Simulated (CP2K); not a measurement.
# SiSbH5SeO2 (SMILES O[Si](O)([SeH])[SbH2]): a first try and a second

Wanted: energy and gradient of SiSbH5SeO2, PM6.

The results are computed with CP2K 2026.2.

2 further runs of the same task are left out: 1 that didn't finish, 1 set aside as unsound or not needed.

## Step 1: The structure to begin with

SiSbH5SeO2 has 10 atoms, charge 0, and is taken as a singlet. As SMILES, `O[Si](O)([SeH])[SbH2]`. Geometry: a rough force-field guess. This is one conformer, not always the lowest.

Bond lengths: O1–Si2 1.656 Å, Si2–O3 1.693 Å, Si2–Se4 2.263 Å, Si2–Sb5 2.525 Å, O1–H6 1.014 Å, O3–H7 1.038 Å, Se4–H8 1.554 Å, Sb5–H9 1.821 Å, Sb5–H10 1.740 Å. Some angles: O1–Si2–O3 107.8°, O1–Si2–Se4 111.6°, O1–Si2–Sb5 110.4°, O3–Si2–Se4 109.0°, O3–Si2–Sb5 110.4°, Se4–Si2–Sb5 107.5°, Si2–O1–H6 108.3°, Si2–O3–H7 105.4°, Si2–Se4–H8 89.1°, Si2–Sb5–H9 91.0°.

## Step 2: The input as first written

File run.inp:

```
&GLOBAL
  PROJECT run
  RUN_TYPE ENERGY_FORCE
  PRINT_LEVEL MEDIUM
&END

&FORCE_EVAL
  METHOD QS
  &DFT
    &QUICKSTEP
      METHOD PM6
      EPS_DEFAULT 1.0E-10
      &SE
        &COULOMB
          CUTOFF [angstrom] 50
          RC_RANGE [angstrom] 0
        &END
        &EXCHANGE
          CUTOFF [angstrom] 50
          RC_RANGE [angstrom] 0
        &END
      &END
    &END
    &POISSON
      PERIODIC NONE
      POISSON_SOLVER ANALYTIC
    &END
    &SCF
      SCF_GUESS ATOMIC
      EPS_SCF 1.0E-07
      MAX_SCF 80
      ADDED_MOS 4
      &DIAGONALIZATION
        ALGORITHM STANDARD
      &END
      &MIXING
        METHOD DIRECT_P_MIXING
        ALPHA 0.4
      &END
    &END
    &PRINT
      &MOMENTS
        PERIODIC F
        REFERENCE COM
        MAX_MOMENT 1
      &END
      &MO ON
        ENERGIES T
        OCCUPATION_NUMBERS T
        NDIGITS 6
        &EACH
          QS_SCF 0
        &END
        ADD_LAST NUMERIC
      &END
      &HIRSHFELD OFF
      &END
    &END
  &END
  &SUBSYS
    &CELL
      ABC 19.1 21.1 19.1
      PERIODIC NONE
    &END
    &COORD
      UNIT bohr
      O     -2.9324770     0.6392943     0.8951633
      Si    -0.2069250    -0.6674513     0.0846597
      O      0.9522330    -2.1881139     2.6499629
      Se    -0.6959861    -3.4787968    -3.1010406
      Sb     2.8635020     2.6703720    -1.4012319
      H     -2.5796651     2.0284320     2.1663820
      H      2.7077886    -2.8674704     2.1015644
      H     -2.5807990    -4.9815070    -1.4246645
      H      2.0870135     4.6678125     1.2901160
      H      0.5419735     4.0808636    -3.2548643
    &END
    &TOPOLOGY
      &CENTER_COORDINATES
      &END
    &END
  &END
  &PRINT
    &FORCES ON
    &END
  &END
&END
```

Launch:

```console
$ OMP_NUM_THREADS=1 cp2k.psmp -i run.inp > run.out 2>&1
```

Log:

```text
Possible matches for unknown subsection

 QUICKSTEP

   keyword UKS in section %__ROOT__%FORCE_EVAL%DFT score:  104
   keyword MULTIP in section %__ROOT__%FORCE_EVAL%DFT score:  104
   keyword ROKS in section %__ROOT__%FORCE_EVAL%DFT score:  103
   enum MULLIKEN in section %__ROOT__%FORCE_EVAL%DFT for keyword PLUS_U_METHOD score:  103
   keyword SUBCELLS in section %__ROOT__%FORCE_EVAL%DFT score:  103

 *******************************************************************************
 *   ___                                                                       *
 *  /   \                                                                      *
 * [ABORT]                                                                     *
 *  \___/               unknown subsection QUICKSTEP of section DFT            *
 *    |                                                                        *
 *  O/|                                                                        *
 * /| |                                                                        *
 * / \                                               input/input_parsing.F:192 *
 *******************************************************************************

 ===== Routine Calling Stack =====

            4 section_vals_parse
            3 section_vals_parse
            2 section_vals_parse
            1 read_input

Program received signal SIGABRT: Process abort signal.

Backtrace for this error:
#0  0x4e9cede2f957 in ???
#1  0x4e9d0e6e4cac in __pthread_kill_implementation
#2  0x4e9d0e68bfb7 in raise
#3  0x4e9d0e675d37 in abort
#4  0x4e9cee502d83 in ???
#5  0x4e9cee504297 in ???
#6  0x4e9cee673e77 in ???
#7  0x4e9cee6738f7 in ???
#8  0x4e9cee6738f7 in ???
#9  0x4e9cedf49807 in ???
#10  0x4e9cee7b4e8b in ???
#11  0x4e9cee7b9d0b in ???
#12  0x4e9ceded0db3 in ???
#13  0x4e9cedecef13 in ???
#14  0x4e9d0e676573 in __libc_start_call_main
#15  0x4e9d0e676657 in __libc_start_main_impl
#16  0x4e9cedecf06f in ???
#17  0xffffffffffffffff in ???
```

It took 0.32 s on 1 thread of Arm Neoverse V1, shared host.

## Step 3: Reading the log

The input was rejected.

The telling line is `\___/               unknown subsection QUICKSTEP of section DFT`. The fault: unknown section.

## Step 4: Second attempt

File run.inp:

```
&GLOBAL
  PROJECT_NAME run
  RUN_TYPE ENERGY_FORCE
  PRINT_LEVEL MEDIUM
&END GLOBAL

&FORCE_EVAL
  METHOD QUICKSTEP
  &DFT
    CHARGE 0
    MULTIPLICITY 1
    &QS
      METHOD PM6
      EPS_DEFAULT 1.0E-10
      &SE
        &COULOMB
          CUTOFF [angstrom] 50
          RC_RANGE [angstrom] 0
        &END COULOMB
        &EXCHANGE
          CUTOFF [angstrom] 50
          RC_RANGE [angstrom] 0
        &END EXCHANGE
      &END SE
    &END QS
    &POISSON
      PERIODIC NONE
      POISSON_SOLVER ANALYTIC
    &END POISSON
    &SCF
      SCF_GUESS ATOMIC
      EPS_SCF 1.0E-07
      MAX_SCF 80
      ADDED_MOS 4
      &DIAGONALIZATION
        ALGORITHM STANDARD
      &END DIAGONALIZATION
      &MIXING
        METHOD DIRECT_P_MIXING
        ALPHA 0.4
      &END MIXING
    &END SCF
    &PRINT
      &MOMENTS
        PERIODIC F
        REFERENCE COM
        MAX_MOMENT 1
      &END MOMENTS
      &MO ON
        ENERGIES T
        OCCUPATION_NUMBERS T
        NDIGITS 6
        &EACH
          QS_SCF 0
        &END EACH
        ADD_LAST NUMERIC
      &END MO
      &HIRSHFELD OFF
      &END HIRSHFELD
    &END PRINT
  &END DFT
  &SUBSYS
    &CELL
      ABC [angstrom] 19.1 21.1 19.1
      PERIODIC NONE
    &END CELL
    &COORD
      UNIT bohr
      O     -2.9324770     0.6392943     0.8951633
      Si    -0.2069250    -0.6674513     0.0846597
      O      0.9522330    -2.1881139     2.6499629
      Se    -0.6959861    -3.4787968    -3.1010406
      Sb     2.8635020     2.6703720    -1.4012319
      H     -2.5796651     2.0284320     2.1663820
      H      2.7077886    -2.8674704     2.1015644
      H     -2.5807990    -4.9815070    -1.4246645
      H      2.0870135     4.6678125     1.2901160
      H      0.5419735     4.0808636    -3.2548643
    &END COORD
    &TOPOLOGY
      &CENTER_COORDINATES
      &END CENTER_COORDINATES
    &END TOPOLOGY
  &END SUBSYS
  &PRINT
    &FORCES ON
    &END FORCES
  &END PRINT
&END FORCE_EVAL
```

Launch:

```console
$ OMP_NUM_THREADS=1 cp2k.psmp run.inp > run.out
```

Log:

```text
CP2K| version string:                                       CP2K version 2026.2
[...]
 GLOBAL| Method name                                                        CP2K
[...]
 GLOBAL| Run type                                                   ENERGY_FORCE
[...]
                             - Atoms:                                         10
[...]
                             - Spherical basis functions:                     35
[...]
 Number of electrons:                                                         32
[...]
     1 P_Mix/Diag. 0.40E+00    0.0     0.69401643       -30.6187027561 -3.06E+01
[...]
    21 DIIS/Diag.  0.99E-07    0.0     0.00000009       -36.5574234603 -4.26E-14
  *** SCF run converged in    21 steps ***
  Core-core repulsion energy [eV]:                           1934.69804024404948
  Core Hamiltonian energy [eV]:                             -1624.13708655757227
  Two-electron integral energy [eV]:                        -2610.67807254197214
  Electronic energy [eV]:                                   -2929.47612282855835
  Total energy [eV]:                                         -994.77808258450887
  Atomic reference energy [eV]:                               987.96831659043312
  Heat of formation [kcal/mol]:                              -157.03694687243262
[...]
 SE_DIPOLE| Moment [Debye]         -1.57640545      -1.93660749      -0.53483940
 SE_DIPOLE| Derivative [a.u.]       0.00000000       0.00000000       0.00000000
 ENERGY| Total FORCE_EVAL ( QS ) energy [hartree]            -36.557423460285690
 FORCES| Atomic forces [hartree/bohr]
 FORCES|   Atom     x               y               z               |f|
 FORCES|      1  4.77993681E-03  1.90523201E-02  1.83616591E-02   2.68884589E-02
 FORCES|      2  1.29599501E-02 -1.83025619E-02 -2.18804786E-02   3.13320829E-02
 FORCES|      3  2.18556915E-02 -1.50520021E-03 -1.58381296E-02   2.70330026E-02
 FORCES|      4 -1.73970721E-02 -6.47704284E-03  2.01658950E-02   2.74093693E-02
 FORCES|      5 -1.97139532E-02  1.60875587E-02  1.71288847E-02   3.06732487E-02
 FORCES|      6 -2.26352132E-02 -7.10018503E-03 -2.55883642E-03   2.38602839E-02
 FORCES|      7 -1.54232236E-02 -2.72807332E-03  2.02292022E-02   2.55839565E-02
 FORCES|      8  1.80568041E-02  1.53444223E-02 -1.51862778E-02   2.81446709E-02
 FORCES|      9  1.13312229E-02 -1.27118191E-02 -1.80839833E-02   2.48398351E-02
 FORCES|     10  6.18585674E-03 -1.65941859E-03 -2.33793538E-03   6.81794950E-03
 FORCES| Sum    -5.34294831E-16  1.31838984E-16  4.99600361E-16
 FORCES| Total atomic force                                       7.43271824E-16
[...]
```

Run time: 0.28 s. Hardware: 1 thread of Arm Neoverse V1, shared host.

## Step 5: Results

Level: PM6.

| quantity | value |
| --- | --- |
| total energy | -36.55742 Eh |
| dipole moment | 2.55 D |
| HOMO energy | -8.84 eV |
| LUMO energy | -0.67 eV |
| HOMO–LUMO gap | 8.17 eV |
| heat of formation at this unrelaxed shape | -157.0 kcal/mol |
| largest force on an atom | 1.611 eV/Å |

**Reading.** The largest force is 1.61 eV/Å: the shape isn't a stationary point for this species at this level.
